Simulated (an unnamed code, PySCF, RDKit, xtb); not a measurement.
# Which structure has the formula CH4OSe+?, part 2 of 2

Only the formula CH4OSe+ is given (charge +1, odd number of electrons). Aim: find the structure of lowest free energy at 298.15 K, then its properties.

xtb, the unnamed code and PySCF; isolated molecules.

## 11. c408 at CCSD(T)/def2-SVP

Contents of input.yaml:

```yaml
crystal:
  periodic: [false, false, false]
  atoms:
    - {symbol: C, position_ang: [0.286901, 0.780344, -0.224567]}
    - {symbol: O, position_ang: [1.153965, -0.182606, 0.070453]}
    - {symbol: Se, position_ang: [-1.715330, 0.015278, -0.359702]}
    - {symbol: H, position_ang: [0.385317, 1.284187, -1.193299]}
    - {symbol: H, position_ang: [0.144506, 1.472704, 0.612064]}
    - {symbol: H, position_ang: [1.546161, -0.585135, -0.721823]}
    - {symbol: H, position_ang: [-1.437990, -0.995162, 0.692484]}
basis:
  gaussian: {orbitals: def2-SVP}
total_charge: 1
magnetization: {spin_polarized: true, initial_magnetization: 1}
correlation: {method: ccsd_t, frozen_orbitals: {Se: 9, C: 1, H: 0, O: 1}}
scf: {omitted_lower_state_checks: [cluster_reference]}
```

Command:

```bash
$ dft run input.yaml --threads 1 --pin off --max-ram 2610MiB --events-out events.jsonl --progress --plain --runs-dir runs
```

The log of the run, shortened:

```text
Warning: RAYON_NUM_THREADS=1 ignored (pool sized by the plan → 1); use --threads N
Functional definition: HF
  name "HF"
[...]
792 factors; integrals over basis functions are off by at most 1.6e-3 eV
[...]
mean field -68414.93781074 eV, -2514.2025912344 hartree, gradient 2.5e-6 eV, S^2 0.768150; 2 other end points of the search recorded, 0 dependent functions left out
11 core orbitals not correlated: weight in the atoms' cores, before any rotation towards them, 1.000 or more for the frozen orbitals, at most 0.000 for the correlated occupied ones
reference -68414.93781074 eV, -2514.2025912344 hartree; 15, 14 occupied and 54, 55 virtual orbitals, 792 factors
second order -14.70177292 eV of doubles, -0.00000000 eV of singles
cycle   1  -14.96414611 eV  change   -2.6e-1 eV  update   8.9e-2
[...]
cycle  14  -15.46406791 eV  change   -5.4e-6 eV  update   1.8e-5
perturbative correction -0.41691952 eV, -0.0153215099 hartree
Total energy: -68430.81879818 eV, -2514.7862067581 hartree
Checks for a lower state left out: cluster_reference
```

Wall time 23 s (1 thread of Arm Neoverse V1, shared host).

## 12. Free energies and the winner

Energies in kcal/mol from c974a; G adds the thermal terms to the CCSD(T)/def2-SVP + MP2/def2-TZVPP - MP2/def2-SVP energy. The columns left of the relaxed level are at the tight-binding geometries.

```csv
label,SMILES,spin,GFN2-xTB,HF/STO-3G,r2SCAN-D4/def2-SVP,PBE0-D3(BJ)/pcseg-1,HF/def2-SVP,MP2/def2-SVP,CCSD(T)/def2-SVP + MP2/def2-TZVPP - MP2/def2-SVP,G,share at equilibrium,T1
c974a,[CH3][Se][OH] ‡,doublet,0.0,0.0,0.0,0.0,0.0,0.0,0.0,0.0,100.0 %,0.020
c408,[OH][CH2][SeH] ‡,doublet,15.3,4.8,8.1,4.9,-1.5,6.1,12.8,11.3,< 0.1 %,0.013
c074a,[OH2+]C[Se],doublet,24.0,-11.9,11.8,7.8,-3.4,4.9,13.6,14.4,< 0.1 %,0.012
```

‡ marks the bonded skeleton alone, with all bonds drawn single: no Lewis structure was assigned that passes a check against the bond lengths.

Lowest found: c974a, `[CH3][Se][OH]` ‡, a doublet of point group Cs. Bond lengths: C1–Se3 1.914 Å, O2–Se3 1.764 Å, C1–H4 1.096 Å, C1–H5 1.096 Å, C1–H6 1.096 Å, O2–H7 0.982 Å. Angles: C1–Se3–O2 94.5°, Se3–C1–H4 107.7°, Se3–C1–H5 107.7°, Se3–C1–H6 106.6°, Se3–O2–H7 111.0°, H4–C1–H5 111.5°, H4–C1–H6 111.5°, H5–C1–H6 111.5°.

```xyz
7

C    -0.8494   -0.2056    0.0378
O    -1.9700   -1.8388    1.8750
Se   -2.5852   -0.7607    0.6215
H    -0.3473    0.2699    0.8884
H    -0.3098   -1.0980   -0.3003
H    -1.0077    0.5030   -0.7826
H    -2.7063   -2.2765    2.3544
```

‡ marks the bonded skeleton alone, with all bonds drawn single: no Lewis structure was assigned that passes a check against the bond lengths.

## 13. Density, orbitals and dipole (PBE0/def2-TZVPD)

Contents of input.yaml:

```yaml
crystal:
  periodic: [false, false, false]
  atoms:
    - {symbol: C, position_ang: [-0.849362, -0.205602, 0.037765]}
    - {symbol: O, position_ang: [-1.970011, -1.838759, 1.874995]}
    - {symbol: Se, position_ang: [-2.585207, -0.760668, 0.621525]}
    - {symbol: H, position_ang: [-0.347289, 0.269945, 0.888352]}
    - {symbol: H, position_ang: [-0.309841, -1.097961, -0.300344]}
    - {symbol: H, position_ang: [-1.007697, 0.503014, -0.782597]}
    - {symbol: H, position_ang: [-2.706255, -2.276535, 2.354393]}
basis:
  gaussian:
    orbitals: def2-TZVPD
total_charge: 1
magnetization:
  spin_polarized: true
  initial_magnetization: 1
hamiltonian:
  xc: {name: PBE0}
output:
  forces: true
  orbitals: {seedname: orbitals}
```

Command:

```bash
$ dft run input.yaml --threads 1 --pin off --max-ram 2610MiB --events-out events.jsonl --progress --plain --runs-dir runs
```

The log of the run, shortened:

```text
Warning: RAYON_NUM_THREADS=1 ignored (pool sized by the plan → 1); use --threads N
[... 2 set-up lines as earlier in the session ...]
[...]
1015 factors; their error is unknown
[...]
mean field -68480.22215427 eV, -2516.6017466077 hartree, gradient 3.9e-5 eV, S^2 0.754514; 0 other end points of the search recorded, 0 dependent functions left out
[...]
reference -68480.22218585 eV, -2516.6017477683 hartree; 26, 25 occupied and 144, 145 virtual orbitals, 1015 factors
Total energy: -68480.22218585 eV, -2516.6017477683 hartree
Atom 0 at    -0.849362    -0.205602     0.037765 Å, force    -0.089329     0.001338    -0.004342 eV/Å
Atom 1 at    -1.970011    -1.838759     1.874995 Å, force    -0.635857     0.482828    -0.572110 eV/Å
Atom 2 at    -2.585207    -0.760668     0.621525 Å, force     0.600294    -0.621523     0.729806 eV/Å
Atom 3 at    -0.347289     0.269945     0.888352 Å, force    -0.066051    -0.059445    -0.107826 eV/Å
Atom 4 at    -0.309841    -1.097961    -0.300344 Å, force    -0.070731     0.113048     0.041777 eV/Å
Atom 5 at    -1.007697     0.503014    -0.782597 Å, force     0.028699    -0.081593     0.094959 eV/Å
Atom 6 at    -2.706255    -2.276535     2.354393 Å, force     0.232975     0.165347    -0.182263 eV/Å
Dipole moment:     0.012569     0.050149    -0.057056 e Å
```

Run time: 12 s. Hardware: 1 thread of Arm Neoverse V1, shared host.

## 14. Frequencies after a tight-binding relaxation (GFN2-xTB)

Contents of start.xyz:

```xyz
7
c974a
C     -0.849362    -0.205602     0.037765
O     -1.970011    -1.838759     1.874995
Se    -2.585207    -0.760668     0.621525
H     -0.347289     0.269945     0.888352
H     -0.309841    -1.097961    -0.300344
H     -1.007697     0.503014    -0.782597
H     -2.706255    -2.276535     2.354393
```

Command:

```bash
$ xtb start.xyz --gfn 2 --ohess tight --chrg 1 --uhf 1
```

The log of the run, shortened:

```text
* xtb version 6.7.1
[...]
          :  # basis functions                  22          :
[...]
          :  # electrons                        19          :
[...]
          :  Hamiltonian                  GFN2-xTB          :
[...]
          :  net charge                          1          :
          :  unpaired electrons                  1          :
[...]
   *** convergence criteria satisfied after 12 iterations ***
[...]
   *** GEOMETRY OPTIMIZATION CONVERGED AFTER 6 ITERATIONS ***
[...]
   *** convergence criteria satisfied after 3 iterations ***
[...]
         ::                     SUMMARY                     ::
         :::::::::::::::::::::::::::::::::::::::::::::::::::::
         :: total energy             -10.923649946654 Eh    ::
         :: gradient norm              0.000211943261 Eh/a0 ::
         :: HOMO-LUMO gap              4.455381056934 eV    ::
         ::.................................................::
         :: SCC energy               -10.999853918140 Eh    ::
         :: -> isotropic ES            0.121875350566 Eh    ::
         :: -> anisotropic ES         -0.004671116682 Eh    ::
         :: -> anisotropic XC          0.003688175292 Eh    ::
         :: -> dispersion             -0.002409743561 Eh    ::
         :: repulsion energy           0.076203971486 Eh    ::
         :: add. restraining           0.000000000000 Eh    ::
         :: total charge               1.000000000000 e     ::
         :::::::::::::::::::::::::::::::::::::::::::::::::::::
[...]
        10        1.0000           -0.5997277             -16.3194 (HOMO)
        11                         -0.4359954             -11.8640 (LUMO)
[...]
     #   Z          covCN         q      C6AA      α(0)
     1   6          3.747    -0.157    23.622     6.932
     2   8          1.657    -0.337    19.671     5.987
     3  34          1.834     0.643   215.337    25.571
     4   1          0.925     0.161     1.319     1.796
     5   1          0.925     0.161     1.319     1.796
     6   1          0.925     0.144     1.435     1.873
     7   1          0.811     0.385     0.511     1.123
[...]
          | TOTAL ENERGY              -10.923649946655 Eh   |
          | TOTAL ENTHALPY            -10.869968662771 Eh   |
          | TOTAL FREE ENERGY         -10.904168272268 Eh   |
          | GRADIENT NORM               0.000211980451 Eh/α |
[...]
```

## 15. Electronic excitations (TD-B3LYP/def2-SVPD)

Contents of job.py:

```python
from pyscf import gto, dft, tdscf

system = gto.M(
    atom=[
    ('C', (-0.849362, -0.205602, 0.037765)),
    ('O', (-1.970011, -1.838759, 1.874995)),
    ('Se', (-2.585207, -0.760668, 0.621525)),
    ('H', (-0.347289, 0.269945, 0.888352)),
    ('H', (-0.309841, -1.097961, -0.300344)),
    ('H', (-1.007697, 0.503014, -0.782597)),
    ('H', (-2.706255, -2.276535, 2.354393)),
],
    basis='def2-svpd',
    spin=1,
    max_memory=1860,
    charge=1,
    verbose=3,
)

calc0 = dft.UKS(system)
calc0.xc = 'b3lyp'
calc0 = calc0.density_fit(auxbasis='def2-universal-jkfit')
calc0.grids.level = 2
calc0.max_cycle = 100
calc0.kernel()
if not calc0.converged:
    calc0 = calc0.newton().run(calc0.mo_coeff, calc0.mo_occ)

e_tot = calc0.e_tot
print(f'total energy: {e_tot:.8f} hartree')

td = calc0.TDA()
td.nstates = 5
td.kernel()
td.analyze()
roots = td.e * 27.211386
osc = td.oscillator_strength()
print('state   eV      nm      f')
for i, (w, f) in enumerate(zip(roots, osc), 1):
    print('%3d %9.4f %8.1f %9.5f' % (i, w, 1239.842 / w, f))
```

Command:

```bash
$ OMP_NUM_THREADS=1 python job.py
```

The log of the run:

```text
WARN: HOMO -0.234599751438652 >= LUMO -0.234599751438652

converged SCF energy = -2516.62465248529  <S^2> = 0.75300738  2S+1 = 2.0030051
total energy: -2516.62465249 hartree
Excitation energies (eV)
[3.18316082 4.08529698 4.34877115 5.29920541 5.61108685]

** Excitation energies and oscillator strengths **
state   eV      nm      f
  1    3.1832    389.5   0.00131
  2    4.0853    303.5   0.00027
  3    4.3488    285.1   0.02981
  4    5.2992    234.0   0.00002
  5    5.6111    221.0   0.00004
```

The roots found:

```
excited state  energy (eV)  strength
            1        3.183    0.0013
            2        4.085    0.0003
            3        4.349    0.0298
            4        5.299    0.0000
            5        5.611    0.0000
```

## 16. One electron fewer at the same geometry (PBE0/def2-TZVPD)

Edit input.yaml of step 13 so:

```diff
@@ -1 +1,4 @@
+basis:
+  gaussian:
+    orbitals: def2-TZVPD
 crystal:
@@ -10,13 +13,4 @@
     - {symbol: H, position_ang: [-2.706255, -2.276535, 2.354393]}
-basis:
-  gaussian:
-    orbitals: def2-TZVPD
-total_charge: 1
-magnetization:
-  spin_polarized: true
-  initial_magnetization: 1
+total_charge: 2
 hamiltonian:
   xc: {name: PBE0}
-output:
-  forces: true
-  orbitals: {seedname: orbitals}
```

Command:

```bash
$ dft run input.yaml --threads 1 --pin off --max-ram 2610MiB --events-out events.jsonl --progress --plain --runs-dir runs
```

The log of the run:

```text
Warning: RAYON_NUM_THREADS=1 ignored (pool sized by the plan → 1); use --threads N
[... 2 set-up lines as earlier in the session ...]
  parameter a = 0.25
  parameter kappa = 0.804
  parameter beta = 0.06672455060314922
  exchange = (1 - a)*pbe_x(kappa = kappa, mu = beta*pi^2/3) + a*exact_x
  correlation = pbe_c(beta = beta)
1015 factors; their error is unknown
mean field evaluation 1: about -68429.9980 eV, gradient 1.3e2 eV
mean field evaluation 2: about -68306.2803 eV, gradient 2.3e2 eV
mean field evaluation 4: about -68458.7675 eV, gradient 4.6e1 eV
mean field evaluation 8: about -68463.3597 eV, gradient 6.9e-2 eV
mean field evaluation 16: about -68463.6379 eV, gradient 5.4e-5 eV
mean field -68463.63786360 eV, -2515.9922851669 hartree, gradient 5.4e-5 eV, S^2 0.000000; 0 other end points of the search recorded, 0 dependent functions left out
reference -68463.63789217 eV, -2515.9922862169 hartree; 25, 25 occupied and 145, 145 virtual orbitals, 1015 factors
Total energy: -68463.63789217 eV, -2515.9922862169 hartree
```

It took 5.4 s on 1 thread of Arm Neoverse V1, shared host.

Difference from the parent: 16.58 eV. Only this spin of the product was run; a higher spin can lie lower.

## 17. One electron more at the same geometry (PBE0/def2-TZVPD)

Edit input.yaml of step 16 so:

```diff
@@ -1,4 +1 @@
-basis:
-  gaussian:
-    orbitals: def2-TZVPD
 crystal:
@@ -13,4 +10,5 @@
     - {symbol: H, position_ang: [-2.706255, -2.276535, 2.354393]}
-total_charge: 2
-hamiltonian:
-  xc: {name: PBE0}
+basis:
+  gaussian: {orbitals: def2-TZVPD}
+scf: {lower_state_search: "off"}
+hamiltonian: {xc: pbe0}
```

Command:

```bash
$ dft run input.yaml --threads 1 --pin off --max-ram 2610MiB --events-out events.jsonl --progress --plain --runs-dir runs
```

The log of the run, shortened:

```text
Warning: RAYON_NUM_THREADS=1 ignored (pool sized by the plan → 1); use --threads N
[... 2 set-up lines as earlier in the session ...]
[...]
1015 factors; their error is unknown
[...]
mean field -68488.27954901 eV, -2516.8978504030 hartree, gradient 7.9e-6 eV, S^2 0.000000; 0 other end points of the search recorded, 0 dependent functions left out
reference -68488.27958997 eV, -2516.8978519081 hartree; 26, 26 occupied and 144, 144 virtual orbitals, 1015 factors
Total energy: -68488.27958997 eV, -2516.8978519081 hartree
Checks for a lower state left out: stability, starts, cluster_reference, orbital_swaps, neighbouring_geometries, increment
```

It took 3.6 s on 1 thread of Arm Neoverse V1, shared host.

Parent less the species with the added electron: 8.06 eV.

## 18. The quartet at the same geometry (PBE0/def2-TZVPD)

Edit input.yaml of step 17 so:

```diff
@@ -11,4 +11,9 @@
 basis:
-  gaussian: {orbitals: def2-TZVPD}
-scf: {lower_state_search: "off"}
-hamiltonian: {xc: pbe0}
+  gaussian:
+    orbitals: def2-TZVPD
+total_charge: 1
+magnetization:
+  spin_polarized: true
+  initial_magnetization: 3
+hamiltonian:
+  xc: pbe0
```

Command:

```bash
$ dft run input.yaml --threads 1 --pin off --max-ram 2610MiB --events-out events.jsonl --progress --plain --runs-dir runs
```

The log of the run, shortened:

```text
Warning: RAYON_NUM_THREADS=1 ignored (pool sized by the plan → 1); use --threads N
[... 7 set-up lines as earlier in the session ...]
1015 factors; their error is unknown
mean field evaluation 1: about -68457.2503 eV, gradient 6.8e1 eV
mean field evaluation 2: about -68374.7664 eV, gradient 1.4e2 eV
mean field evaluation 4: about -68472.2799 eV, gradient 2.3e1 eV
mean field evaluation 8: about -68474.4670 eV, gradient 2.0e-1 eV
mean field evaluation 16: about -68474.7481 eV, gradient 1.6e-3 eV
mean field evaluation 32: about -68474.6831 eV, gradient 3.6e0 eV
mean field -68474.74805616 eV, -2516.4005772127 hartree, gradient 3.1e-5 eV, S^2 3.757936; 2 other end points of the search recorded, 0 dependent functions left out
reference -68474.74809933 eV, -2516.4005787990 hartree; 27, 24 occupied and 143, 146 virtual orbitals, 1015 factors
Total energy: -68474.74809933 eV, -2516.4005787990 hartree
```

Wall time 16 s (1 thread of Arm Neoverse V1, shared host).

It lies 5.47 eV above the doublet.

## 19. Stability of the SCF solution (PBE0/def2-SVP)

Contents of job.py:

```python
from pyscf import gto, dft

mol = gto.M(
    atom=[
    ('C', (-0.849362, -0.205602, 0.037765)),
    ('O', (-1.970011, -1.838759, 1.874995)),
    ('Se', (-2.585207, -0.760668, 0.621525)),
    ('H', (-0.347289, 0.269945, 0.888352)),
    ('H', (-0.309841, -1.097961, -0.300344)),
    ('H', (-1.007697, 0.503014, -0.782597)),
    ('H', (-2.706255, -2.276535, 2.354393)),
],
    max_memory=1860,
    charge=1,
    spin=1,
    basis='def2-svp',
    verbose=3,
)

mf = dft.UKS(mol, xc='pbe0')
mf = mf.density_fit(auxbasis='def2-universal-jkfit')
mf.max_cycle = 100
mf.grids.level = 3
mf.kernel()
if not mf.converged:
    mf = mf.newton().run(mf.mo_coeff, mf.mo_occ)

energy = mf.e_tot
print('Final energy', energy)
mo_i, mo_e, stable_i, stable_e = mf.stability(internal=True, external=True, return_status=True)
print('stable: internal', stable_i, 'external', stable_e)
```

Command:

```bash
$ OMP_NUM_THREADS=1 python job.py
```

The log of the run:

```text
WARN: HOMO -0.236796055666232 >= LUMO -0.236796055666231

converged SCF energy = -2516.16198704068  <S^2> = 0.75328655  2S+1 = 2.0032839
Final energy -2516.161987040685
<class 'pyscf.df.df_jk.DFUKS'> wavefunction is stable in the internal stability analysis
<class 'pyscf.df.df_jk.DFUKS'> wavefunction is stable in the real -> complex stability analysis
<class 'pyscf.df.df_jk.DFUKS'> wavefunction has an UHF/UKS -> GHF/GKS instability
stable: internal True external False
```

The stability test raises a flag; for an open shell a flag towards a general spinor solution can be the free rotation of the spin.

## 20. What came out

This closing draws on all 2 parts.

```
                                                      quantity                                                                    value
                                        lowest structure found                                             [CH3][Se][OH] ‡, doublet, Cs
                                                 next finalist                     [OH][CH2][SeH] ‡, doublet, 11.3 kcal/mol higher in G
                     share at equilibrium, among the finalists                                                                  100.0 %
                                                        funnel  30 starts, 20 minima at GFN2-xTB, 7 screening runs, 5 relaxed, 3 ranked
harmonic wavenumbers, lowest and highest (PBE0-D3(BJ)/pcseg-1)                                                        104 and 3673 cm⁻¹
                           rotational constants, same geometry                                              0.4365, 0.2549, 0.1662 cm⁻¹
          HOMO energy (highest over α and β) (PBE0/def2-TZVPD)                                                                -14.05 eV
           LUMO energy (lowest over α and β) (PBE0/def2-TZVPD)                                                                -10.37 eV
                        lowest excitation (TD-B3LYP/def2-SVPD)                                                      3.18 eV (f = 0.001)
                  strongest of the states computed, same level                                                      4.35 eV (f = 0.030)
  vertical ionisation energy (to the singlet ion of charge +2)                                                                 16.58 eV
                vertical recombination energy (electron added)                                                                  8.06 eV
                                 vertical quartet less doublet                                                                 +5.47 eV
```

What this shows: The lowest structure found is `[CH3][Se][OH]` ‡. Among the finalists first place is clear (11.3 kcal/mol); structures outside the list aren't covered. GFN2-xTB, r2SCAN-D4/def2-SVP, PBE0-D3(BJ)/pcseg-1 and MP2/def2-SVP already put its bonding pattern lowest among the structures in one piece; HF/STO-3G and HF/def2-SVP favour the doublet [OH2+]C[Se]. The stability test raises a flag; for an open shell a flag towards a general spinor solution can be the free rotation of the spin. The search is not exhaustive (a finite list of starts, one conformer a finalist), so a lower isomer can't be ruled out. Patterns outside the rules of the enumeration were met only by chance.

‡ marks the bonded skeleton alone, with all bonds drawn single: no Lewis structure was assigned that passes a check against the bond lengths.
